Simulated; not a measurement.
# A Li vacancy in antifluorite Li2O, 95 atoms, charge −1, part 2 of 2

PAW.

## Step 5: Single point with HSE06

in.yaml

```yaml
crystal:
  lattice:
    - [9.159774, 0.000000, 0.000000]
    - [0.000000, 9.159774, 0.000000]
    - [0.000000, 0.000000, 9.159774]
  atoms:
    - { symbol: Li, position: [0.375213, 0.125369, 0.125010] }
    - { symbol: Li, position: [0.375241, 0.142680, 0.625036] }
    - { symbol: Li, position: [0.375212, 0.624962, 0.125025] }
    - { symbol: Li, position: [0.875195, 0.125340, 0.124995] }
    - { symbol: Li, position: [0.875213, 0.125364, 0.625013] }
    - { symbol: Li, position: [0.875206, 0.625327, 0.125010] }
    - { symbol: Li, position: [0.875224, 0.624956, 0.625016] }
    - { symbol: Li, position: [0.125461, 0.375304, 0.126742] }
    - { symbol: Li, position: [0.133525, 0.371821, 0.628018] }
    - { symbol: Li, position: [0.125114, 0.875339, 0.123715] }
    - { symbol: Li, position: [0.125452, 0.876552, 0.622302] }
    - { symbol: Li, position: [0.624898, 0.375299, 0.123258] }
    - { symbol: Li, position: [0.616752, 0.371747, 0.622008] }
    - { symbol: Li, position: [0.625265, 0.875339, 0.126296] }
    - { symbol: Li, position: [0.624871, 0.876522, 0.627742] }
    - { symbol: Li, position: [0.123058, 0.124972, 0.372857] }
    - { symbol: Li, position: [0.126569, 0.124875, 0.873588] }
    - { symbol: Li, position: [0.125979, 0.625966, 0.375783] }
    - { symbol: Li, position: [0.121448, 0.625589, 0.878712] }
    - { symbol: Li, position: [0.623789, 0.124873, 0.376375] }
    - { symbol: Li, position: [0.627307, 0.124958, 0.877113] }
    - { symbol: Li, position: [0.628909, 0.625588, 0.371243] }
    - { symbol: Li, position: [0.624391, 0.625958, 0.874186] }
    - { symbol: Li, position: [0.125205, 0.125331, 0.123788] }
    - { symbol: Li, position: [0.125594, 0.124165, 0.622339] }
    - { symbol: Li, position: [0.125568, 0.625368, 0.126806] }
    - { symbol: Li, position: [0.133711, 0.628916, 0.628053] }
    - { symbol: Li, position: [0.625353, 0.125331, 0.126346] }
    - { symbol: Li, position: [0.625021, 0.124135, 0.627762] }
    - { symbol: Li, position: [0.625006, 0.625363, 0.123329] }
    - { symbol: Li, position: [0.616955, 0.628844, 0.622055] }
    - { symbol: Li, position: [0.378217, 0.371821, 0.383326] }
    - { symbol: Li, position: [0.372210, 0.371743, 0.866554] }
    - { symbol: Li, position: [0.372494, 0.876553, 0.375257] }
    - { symbol: Li, position: [0.377940, 0.876516, 0.874676] }
    - { symbol: Li, position: [0.876941, 0.375306, 0.375264] }
    - { symbol: Li, position: [0.873460, 0.375304, 0.874701] }
    - { symbol: Li, position: [0.873907, 0.875341, 0.374912] }
    - { symbol: Li, position: [0.876494, 0.875343, 0.875063] }
    - { symbol: Li, position: [0.375254, 0.375698, 0.125049] }
    - { symbol: Li, position: [0.375240, 0.500308, 0.625041] }
    - { symbol: Li, position: [0.375256, 0.875287, 0.125059] }
    - { symbol: Li, position: [0.375228, 0.857877, 0.625033] }
    - { symbol: Li, position: [0.875261, 0.375331, 0.125063] }
    - { symbol: Li, position: [0.875248, 0.375693, 0.625057] }
    - { symbol: Li, position: [0.875273, 0.875314, 0.125072] }
    - { symbol: Li, position: [0.875255, 0.875281, 0.625054] }
    - { symbol: Li, position: [0.372540, 0.124166, 0.375390] }
    - { symbol: Li, position: [0.377956, 0.124129, 0.874815] }
    - { symbol: Li, position: [0.378249, 0.628916, 0.383512] }
    - { symbol: Li, position: [0.372260, 0.628839, 0.866756] }
    - { symbol: Li, position: [0.873989, 0.125333, 0.375006] }
    - { symbol: Li, position: [0.876540, 0.125335, 0.875154] }
    - { symbol: Li, position: [0.877003, 0.625369, 0.375371] }
    - { symbol: Li, position: [0.873535, 0.625367, 0.874810] }
    - { symbol: Li, position: [0.126082, 0.374687, 0.375883] }
    - { symbol: Li, position: [0.121554, 0.375057, 0.878828] }
    - { symbol: Li, position: [0.123140, 0.875684, 0.372949] }
    - { symbol: Li, position: [0.126696, 0.875764, 0.873683] }
    - { symbol: Li, position: [0.629027, 0.375057, 0.371353] }
    - { symbol: Li, position: [0.624486, 0.374679, 0.874284] }
    - { symbol: Li, position: [0.623876, 0.875762, 0.376498] }
    - { symbol: Li, position: [0.627425, 0.875669, 0.877226] }
    - { symbol: O, position: [0.000087, 0.000331, 0.000182] }
    - { symbol: O, position: [0.998049, 0.000341, 0.498805] }
    - { symbol: O, position: [0.997816, 0.500330, 0.002454] }
    - { symbol: O, position: [0.000978, 0.500327, 0.499978] }
    - { symbol: O, position: [0.501464, 0.000318, 0.002219] }
    - { symbol: O, position: [0.500605, 0.000330, 0.499664] }
    - { symbol: O, position: [0.500291, 0.500333, 0.999291] }
    - { symbol: O, position: [0.512959, 0.500327, 0.487309] }
    - { symbol: O, position: [0.249411, 0.248861, 0.000766] }
    - { symbol: O, position: [0.243759, 0.246604, 0.493559] }
    - { symbol: O, position: [0.249420, 0.751781, 0.000786] }
    - { symbol: O, position: [0.243718, 0.754059, 0.493521] }
    - { symbol: O, position: [0.751514, 0.249868, 0.001315] }
    - { symbol: O, position: [0.750965, 0.248861, 0.499213] }
    - { symbol: O, position: [0.751515, 0.750789, 0.001315] }
    - { symbol: O, position: [0.750982, 0.751781, 0.499221] }
    - { symbol: O, position: [0.249003, 0.000342, 0.247851] }
    - { symbol: O, position: [0.249862, 0.000328, 0.750407] }
    - { symbol: O, position: [0.250176, 0.500327, 0.250779] }
    - { symbol: O, position: [0.237510, 0.500327, 0.762761] }
    - { symbol: O, position: [0.750380, 0.000331, 0.249888] }
    - { symbol: O, position: [0.752418, 0.000318, 0.751266] }
    - { symbol: O, position: [0.752652, 0.500330, 0.247616] }
    - { symbol: O, position: [0.749492, 0.500333, 0.750092] }
    - { symbol: O, position: [0.998955, 0.249871, 0.248756] }
    - { symbol: O, position: [0.999483, 0.248877, 0.750851] }
    - { symbol: O, position: [0.998951, 0.750792, 0.248753] }
    - { symbol: O, position: [0.999506, 0.751798, 0.750857] }
    - { symbol: O, position: [0.501050, 0.248877, 0.249283] }
    - { symbol: O, position: [0.506744, 0.246599, 0.756545] }
    - { symbol: O, position: [0.501055, 0.751798, 0.249307] }
    - { symbol: O, position: [0.506713, 0.754050, 0.756514] }
  symmetry: { detect: false }
kpoints:
  mp_grid: { grid: [1, 1, 1], shift: [0.25, 0.25, 0.25] }
hamiltonian:
  xc: hse06
total_charge: -1
scf:
  occupations: { method: fermi_dirac, width: 0.01 }
output:
  forces: true
  eigenvalues: true
  populations: true
  charged_corrections: { epsilon: 8.1 }
  eigenstates: { kpoints: [[0.25, 0.25, 0.25]], e_range: [-6.0, 6.0], localisation: true }
```

On the command line:

```
$ dft run in.yaml --threads 8 --pin off --max-ram 118750MiB --runs-dir r --events-out ev --progress --plain --backend cuda --devices 0,
```

The log of this run was not kept. Its report gave:

| item | value |
| --- | --- |
| plane waves | 15155 |
| k points | 1 |
| bands | 286 |
| electrons | 382 |
| SCF iterations | 13 |
| outer exchange loops | 2 |
| free energy (eV) | -31142.9671 |
| E at zero smearing (eV) | -31142.9671 |
| Fermi energy (eV) | 5.402 |
| largest force (eV/Å) | 0.075 on atom 71 |
| monopole term (eV) | 0.275 |

It took 17 s on 1 × NVIDIA GB300 Max-Q with 8 threads of Arm Neoverse-V2, shared host; peak host memory 3.1 GiB.

Spacing of the frontier levels at the single k point (¼, ¼, ¼): 7.26 eV (1.770 to 9.034 eV).

The states next to the gap (eigenstates.tsv), from the top filled level:

| level (eV) | spin | filling | atoms sharing it | main element | its share | largest atom |
| --- | --- | --- | --- | --- | --- | --- |
| -0.20 | both | 2.00 | 22.5 | O | 0.86 | O95 (0.11) |
| -0.18 | both | 2.00 | 19.8 | O | 0.86 | O93 (0.11) |
| -0.14 | both | 2.00 | 24.8 | O | 0.86 | – |
| -0.03 | both | 2.00 | 34.9 | O | 0.88 | – |
| 0.00 | both | 2.00 | 35.1 | O | 0.88 | – |
| 7.26 | both | 0.00 | 73.7 | Li | 0.79 | – |
| 7.36 | both | 0.00 | 87.2 | Li | 0.78 | – |
| 7.38 | both | 0.00 | 88.0 | Li | 0.78 | – |

## Step 6: What came out

This closing draws on all 2 parts.

| level | time | top filled to lowest empty (eV) |
| --- | --- | --- |
| PBEsol, relaxation | 4.1 s (GPU) | 5.56 |
| HSE06 | 16 s (GPU) | 7.35 |
| HSE06, at the band's top | 17 s (GPU) | 7.26 |

```
                   quantity                             value
                 relaxation  4 recorded steps, 1.74 eV gained
              largest shift                     0.24 Å (Li43)
barrier forwards, backwards                     0.25, 0.25 eV
                       jump                      Li by 1.86 Å
            band iterations                                 4
    top less start by HSE06                           0.26 eV
```

**What this shows.** Relaxation gains 1.74 eV, with shifts up to 0.24 Å (Li43). The PBEsol barrier is 0.25 eV forwards and 0.25 eV back, about 10 times kT at 300 K, without charge corrections. The cell's size and k points aren't converged for it. The top is a first-order saddle. On the same two geometries HSE06 gives 0.26 eV. At the same k points, PBEsol gives a spacing 1.79 eV smaller than the 7.35 eV of HSE06. In a defect cell this spacing can involve defect levels, so it need not be the gap.
